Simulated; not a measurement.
## What each level of theory costs: C10H16, SMILES C1C2CC3CC1CC(C2)C3, on 1 × H100

Program: an electronic-structure code. No other job shared the machine, and each run was timed once from launch to exit. Hardware: a node with eight NVIDIA H100 80GB cards and 96 AMD EPYC 7R13 cores; a node with four NVIDIA GB200 cards and 144 Grace (Neoverse V2) cores. System services beside the runs took up to 4 cores. Precision is the program's default, which works at lower precision where that pays. Card memory is the largest of readings taken every 0.4 s, so short peaks can be missed, and it isn't given for runs under 3 s. The program fits or factors the two-electron integrals of a Gaussian basis by default.

The first rung is HF.

Commands are shown without the flags for output files and display.

| Quantity | Value |
| --- | --- |
| atoms | 26 |
| electrons | 76 |
| basis | cc-pvtz |
| basis functions | 524 |

Input:

```yaml
crystal:
  periodic: [false, false, false]
  atoms:
    - { symbol: C, position_ang: [-1.6700, -0.4000, -0.4500] }
    - { symbol: C, position_ang: [-1.2400, 0.8800, 0.2900] }
    - { symbol: C, position_ang: [-0.5600, 0.4900, 1.6100] }
    # ... 22 more atoms, left out here ...
    - { symbol: H, position_ang: [2.0000, 1.3000, 0.9800] }
basis:
  gaussian: { orbitals: cc-pvtz }
hamiltonian: { xc: hf }
```

Command for every rung:

```bash
dft run input.yaml --backend cuda --devices 1
```

Lines that stand in the other rungs' inputs in place of, or beside, those above:

```yaml
# PBE
hamiltonian: { xc: pbe }
# r2SCAN
hamiltonian: { xc: r2scan }
# PBE0
hamiltonian: { xc: pbe0 }
# wB97M-V
hamiltonian: { xc: { name: wB97M-V } }
# MP2
correlation: { method: mp2 }
# (no hamiltonian line)
# RPA on PBE0
hamiltonian: { xc: pbe0 }
correlation: { method: rpa }
# CCSD(T)
correlation: { method: ccsd_t }
# (no hamiltonian line)
```

| level | wall time | against HF | SCF iterations | threads | host memory (GiB) | fullest card (GiB) |
| --- | --- | --- | --- | --- | --- | --- |
| HF | 2.2 s | 1.0 | 12 | 96 | 1.1 |  |
| PBE | 2.5 s | 1.1 | 18 | 96 | 1.1 |  |
| MP2 | 2.6 s | 1.2 | 15 | 96 | 1.1 |  |
| r2SCAN | 2.8 s | 1.3 | 19 | 96 | 1.1 |  |
| wB97M-V | 3.6 s | 1.6 | 16 | 96 | 1.3 | 8.5 |
| RPA on PBE0 | 3.9 s | 1.8 | 18 | 96 | 3.4 | 8.6 |
| CCSD(T) | 29 s | 13 | 23 | 96 | 1.1 | 45 |

SCF iterations count the mean-field evaluations of all starts and steps, without the stability tests. Correlated methods freeze the cores.

The first rung takes only 2.2 s, much of it start-up, so small differences can be noise and the ratios understate what the dearer levels cost on larger molecules.

The same inputs on other machines (1 × GB200: dft run input.yaml --backend cuda --devices 1):

| level | 1 × GB200 |
| --- | --- |
| CCSD(T) | 13 s |
| HF | 1.7 s |
| MP2 | 2.5 s |
| PBE | 2.5 s |
| PBE0 | 2.6 s |
| RPA on PBE0 | 3.6 s |
| r2SCAN | 2.9 s |
| wB97M-V | 3.8 s |

**Question.** How long does PBE0 take on 1 × H100?

**Answer.** 2.5 s, 1.1 times the first rung; peak host memory 1.1 GiB.
